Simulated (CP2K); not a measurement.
# BSnH3F2 (SMILES F[B](F)[SnH3]): GFN2-xTB, part 2 of 2

CP2K 2026.2. The steps go on from the part before.

## 3. The doublet anion at the same level

mol.inp reads:

```
&GLOBAL
  PROJECT_NAME mol
  RUN_TYPE ENERGY_FORCE
  PRINT_LEVEL MEDIUM
&END GLOBAL

&FORCE_EVAL
  METHOD Quickstep
  &DFT
    CHARGE -1
    MULTIPLICITY 2
    UNRESTRICTED_KOHN_SHAM T
    &QS
      METHOD XTB
      EPS_DEFAULT 1.0E-10
      &XTB
        GFN_TYPE TBLITE
        &TBLITE
          METHOD GFN2
        &END TBLITE
        CHECK_ATOMIC_CHARGES F
      &END XTB
    &END QS
    &POISSON
      PERIODIC NONE
      POISSON_SOLVER ANALYTIC
    &END POISSON
    &SCF
      SCF_GUESS ATOMIC
      EPS_SCF 1.0E-07
      MAX_SCF 150
      ADDED_MOS 4
      &DIAGONALIZATION
        ALGORITHM STANDARD
      &END DIAGONALIZATION
      &MIXING
        METHOD DIRECT_P_MIXING
        ALPHA 0.4
      &END MIXING
    &END SCF
    &PRINT
      &MOMENTS
        PERIODIC F
        REFERENCE COM
        MAX_MOMENT 1
      &END MOMENTS
      &MO ON
        ENERGIES T
        OCCUPATION_NUMBERS T
        NDIGITS 6
        &EACH
          QS_SCF 0
        &END EACH
        ADD_LAST NUMERIC
      &END MO
      &HIRSHFELD OFF
      &END HIRSHFELD
    &END PRINT
  &END DFT
  &SUBSYS
    &CELL
      ABC 18.9 19.8 18.8
      PERIODIC NONE
    &END CELL
    &COORD
      UNIT bohr
      F      2.8109676    -3.2834936     0.9982100
      B      0.5847757    -2.2091087     1.1362734
      F     -1.0321873    -3.4984689     2.4968573
      Sn    -0.3675517     1.4505727    -0.7526779
      H      1.9994058     2.6642493    -2.3740629
      H     -1.2516790     3.6673159     1.2544758
      H     -2.7437312     1.2089145    -2.7590757
    &END COORD
    &TOPOLOGY
      &CENTER_COORDINATES
      &END CENTER_COORDINATES
    &END TOPOLOGY
  &END SUBSYS
  &PRINT
    &FORCES ON
    &END FORCES
  &END PRINT
&END FORCE_EVAL
```

Launch:

```sh
OMP_NUM_THREADS=1 cp2k.psmp mol.inp > mol.out
```

Log:

```text
CP2K| version string:                                       CP2K version 2026.2
 CP2K| Input file name                                                   mol.inp

 GLOBAL| Basis set file name                                           BASIS_SET
 GLOBAL| Potential file name                                           POTENTIAL
 GLOBAL| Coordinate file name                                      __STD_INPUT__
 GLOBAL| Method name                                                        CP2K
 GLOBAL| Project name                                                        mol
 GLOBAL| Run type                                                   ENERGY_FORCE
 GLOBAL| FFT library                                                       FFTW3
 GLOBAL| Diagonalization library                                       ScaLAPACK
 GLOBAL| Global print level                                               MEDIUM
 GLOBAL| Total number of message passing processes                             1
 GLOBAL| Number of threads for this process                                    1
 GLOBAL| CPU model name                                                  UNKNOWN

 CELL| Volume [angstrom^3]:                                          7035.336000
 CELL| Vector a [angstrom]:      18.900     0.000     0.000   |a| =    18.900000
 CELL| Vector b [angstrom]:       0.000    19.800     0.000   |b| =    19.800000
 CELL| Vector c [angstrom]:       0.000     0.000    18.800   |c| =    18.800000
 CELL| Angle (b,c), alpha [degree]:                                    90.000000
 CELL| Angle (a,c), beta  [degree]:                                    90.000000
 CELL| Angle (a,b), gamma [degree]:                                    90.000000
 CELL| Numerically orthorhombic:                                             YES
 CELL| Periodicity                                                          NONE

 GENERATE|  Preliminary Number of Bonds generated:                             0
 GENERATE|  Achieved consistency in connectivity generation.

                  #####   #####        #     #   #     #       #
                 #     # #     #      #    ##### #     #   # #####  ####
                 #     # #           #       #   ###   #       #   #    #
                 #     #  #####     #        #   #  #  #   #   #   ######
                 #   # #       #   #         #   #   # #   #   #   #
                 #    #  #     #  #          #   #  #  # # #   #    #   #
                  #### #  #####  #           #   ###   ##  #   #     ###

                                   GFN2-xTB
                                 Version 0.0

 xTB| Parameter file                                             xTB1_parameters
 xTB| Basis expansion STO-NG                                                   6
 xTB| Basis expansion STO-NG for Hydrogen                                      4
 xTB| Repulsive pair potential accuracy                               0.1000E-09
 xTB| Repulsive enhancement factor                                      0.000000
 xTB| Halogen interaction potential                                            T
 xTB| Halogen interaction potential cutoff radius                         20.000
 xTB| Nonbonded interactions                                                   F
 xTB| vdW potential type:                                              DFTD3(BJ)
 xTB| D3 Dispersion: Parameter                                         dftd3.dat
 xTB| Huckel constants ks kp kd                        1.850     2.250     2.000
 xTB| Huckel constants ksp k2sh                                  2.080     2.850
 xTB| Mataga-Nishimoto exponent                                            2.000
 xTB| Repulsion potential exponent                                         1.500
 xTB| Coordination number scaling kcn(s) kcn(p) kc     0.006    -0.003    -0.005
 xTB| Electronegativity scaling                                           -0.007
 xTB| Halogen potential scaling kxr kx2                          1.300     0.440
 xTB| SCC mixer:                                                       AUTO
 xTB| tblite accuracy:                                                 1.000E+00
 xTB| tblite SCC mixer damping:                                            0.400
 xTB| tblite SCC mixer iterations:                                           250
 xTB| tblite SCC mixer memory:                                               250
 xTB| tblite SCC mixer solver:                                         GVD
 xTB| tblite SCC mixer omega0:                                         1.000E-02
 xTB| tblite SCC mixer min weight:                                     1.000E+00
 xTB| tblite SCC mixer max weight:                                     1.000E+05
 xTB| tblite SCC mixer weight factor:                                  1.000E-02

 ATOMIC KIND INFORMATION

  1. Atomic kind: F                                     Number of atoms:       2

     Orbital Basis Set                                                 F _STO-4G

       Number of orbital shell sets:                                           2
       Number of orbital shells:                                               2
       Number of primitive Cartesian functions:                                8
       Number of Cartesian basis functions:                                    4
       Number of spherical basis functions:                                    4
       Norm type:                                                              3

     AE Potential information for                                       Fluorine
       Gaussian exponent of the core charge distribution:               3.858025
       Electronic configuration (s p d ...):                       2   5   0   0

[... 126 lines left out ...]
  Step     Update method      Time    Convergence         Total energy    Change
[... 20 lines left out ...]
  *** SCF run converged in    18 steps ***

  Core Hamiltonian energy:                                    -14.72960970091624
  Repulsive potential energy:                                   0.04966585930977
  Electrostatic energy:                                         0.15886591548494
  Self-consistent dispersion energy:                           -0.00406449572233
  Non-self consistent dispersion energy:                        0.00000164290260
  Correction for halogen bonding:                               0.00000000000000
  Electronic entropic energy:                                  -0.00000110051197
  Fermi energy:                                                 0.00508220902014

  Total energy:                                               -14.53073363662978
  Total energy (extrapolated to T->0):                        -14.53073308637380

 MULLIKEN POPULATION ANALYSIS

 # Atom  Element  Kind  Atomic population (alpha,beta)   Net charge  Spin moment
      1   F          1           3.711357     3.682122    -0.393479     0.029235
      3   F          1           3.710595     3.684771    -0.395366     0.025823
      2   B          2           1.704991     0.972742     0.322267     0.732248
      4   Sn         3           2.139996     1.932446    -0.072441     0.207550
      5   H          4           0.570538     0.584213    -0.154751    -0.013676
      6   H          4           0.581292     0.571665    -0.152957     0.009627
      7   H          4           0.581180     0.572094    -0.153273     0.009086
 # Total charge and spin        12.999947    12.000053    -1.000000

 TB_DIPOLE| Dipole type                                             non-periodic
 TB_DIPOLE| Ref. Point [Bohr]      17.79187985      18.78258719      17.80907241
 TB_DIPOLE| Moment [a.u.]          -0.21271375       0.85834617      -0.44630037
 TB_DIPOLE| Moment [Debye]         -0.54066437       2.18169814      -1.13438228
 TB_DIPOLE| Derivative [a.u.]       0.00000000       0.00000000       0.00000000

 MO| ALPHA EIGENVALUES AND OCCUPATION NUMBERS
 MO|
 MO|  Index      Eigenvalue [a.u.]        Eigenvalue [eV]             Occupation
 MO|      1              -0.596796             -16.239645               1.000000
 MO|      2              -0.588907             -16.024968               1.000000
 MO|      3              -0.512992             -13.959213               1.000000
[... 20 lines of this table left out ...]
 MO|     24               0.908311              24.716404               0.000000
 MO| Sum:                                                              12.999947
 MO| E(Fermi):            0.005082 a.u.          0.138294 eV

 MO| BETA EIGENVALUES AND OCCUPATION NUMBERS
 MO|
 MO|  Index      Eigenvalue [a.u.]        Eigenvalue [eV]             Occupation
 MO|      1              -0.590975             -16.081244               1.000000
 MO|      2              -0.584267             -15.898709               1.000000
 MO|      3              -0.510142             -13.881672               1.000000
[... 12 lines of this table left out ...]
 MO|     16               0.117190               3.188910               0.000000
 MO| Sum:                                                              12.000053
 MO| E(Fermi):            0.005082 a.u.          0.138294 eV

 ENERGY| Total FORCE_EVAL ( QS ) energy [hartree]            -14.530733636629781

 FORCES| Atomic forces [hartree/bohr]
 FORCES|   Atom     x               y               z               |f|
 FORCES|      1  7.18567626E-02 -3.44411998E-02 -4.58742139E-03   7.98162578E-02
 FORCES|      2 -2.07572839E-02  9.05825892E-02 -4.79041921E-02   1.04550858E-01
 FORCES|      3 -5.26909927E-02 -3.90453544E-02  4.25493388E-02   7.81749745E-02
[... 4 lines of this table left out ...]
 FORCES| Sum    -1.04083409E-17 -4.51028104E-17 -1.38777878E-17
 FORCES| Total atomic force                                       4.83238043E-17

 MEMORY| Estimated peak process memory [MiB]                                 140

 -------------------------------------------------------------------------------
 ----                             MULTIGRID INFO                            ----
 -------------------------------------------------------------------------------
 total grid count     :           930              cutoff [a.u.]            1.00

 -------------------------------------------------------------------------------
 -                                                                             -
 -                                T I M I N G                                  -
 -                                                                             -
 -------------------------------------------------------------------------------
 SUBROUTINE                       CALLS  ASD         SELF TIME        TOTAL TIME
                                MAXIMUM       AVERAGE  MAXIMUM  AVERAGE  MAXIMUM
 CP2K                                 1  1.0    0.004    0.004    0.087    0.087
 qs_forces                            1  2.0    0.000    0.000    0.076    0.076
 qs_energies                          1  3.0    0.000    0.000    0.073    0.073
 scf_env_do_scf                       1  4.0    0.000    0.000    0.067    0.067
 scf_env_do_scf_inner_loop           18  5.0    0.006    0.006    0.067    0.067
 qs_scf_new_mos                      18  6.0    0.000    0.000    0.047    0.047
 cp_dbcsr_plus_fm_fm_t               40  7.9    0.000    0.000    0.029    0.029
 calculate_dm_sparse                 38  7.0    0.000    0.000    0.028    0.028
 dbcsr_multiply_generic              40  8.9    0.001    0.001    0.022    0.022
 make_m2s                            80  9.9    0.001    0.001    0.011    0.011
 copy_dbcsr_to_fm                    72  7.4    0.001    0.001    0.010    0.010
 rebuild_ks_matrix                   19  6.8    0.000    0.000    0.010    0.010
 build_tblite_ks_matrix              19  7.8    0.008    0.008    0.010    0.010
 qs_ks_update_qs_env                 18  6.0    0.000    0.000    0.009    0.009
 dbcsr_complete_redistribute        151  9.2    0.005    0.005    0.009    0.009
 -------------------------------------------------------------------------------

 -------------------------------------------------------------------------------
```

Wall time 0.47 s (1 thread of Arm Neoverse N1, shared host); peak memory 0.14 GiB.

## 4. Summary of results

What follows sums up all 2 parts.

Level: GFN2-xTB.

| quantity | value |
| --- | --- |
| singlet BSnH3F2: total energy | -14.39210 Eh |
| singlet BSnH3F2: dipole moment (from atomic charges alone) | 1.76 D |
| singlet BSnH3F2: HOMO energy | -11.83 eV |
| singlet BSnH3F2: LUMO energy | -7.47 eV |
| singlet BSnH3F2: HOMO–LUMO gap | 4.36 eV |
| singlet BSnH3F2: largest force on an atom | 0.005 eV/Å |
| doublet anion: total energy | -14.53073 Eh |
| doublet anion: HOMO energy (highest over α and β) | -0.12 eV |
| doublet anion: LUMO energy (lowest over α and β) | 0.39 eV |
| doublet anion: largest force on an atom | 5.376 eV/Å |
| vertical electron affinity (to the doublet anion) | 3.773 eV |

**Reading.** At fixed nuclei the extra electron is bound by 3.77 eV (364 kJ/mol). A minimal valence basis can't be trusted even for the sign of an electron affinity. xTB total energies overstate such differences by several eV unless an empirical shift is taken off; none is applied here. The dipole (singlet BSnH3F2) comes from point charges on the atoms alone, without atomic dipoles, so it is partial.
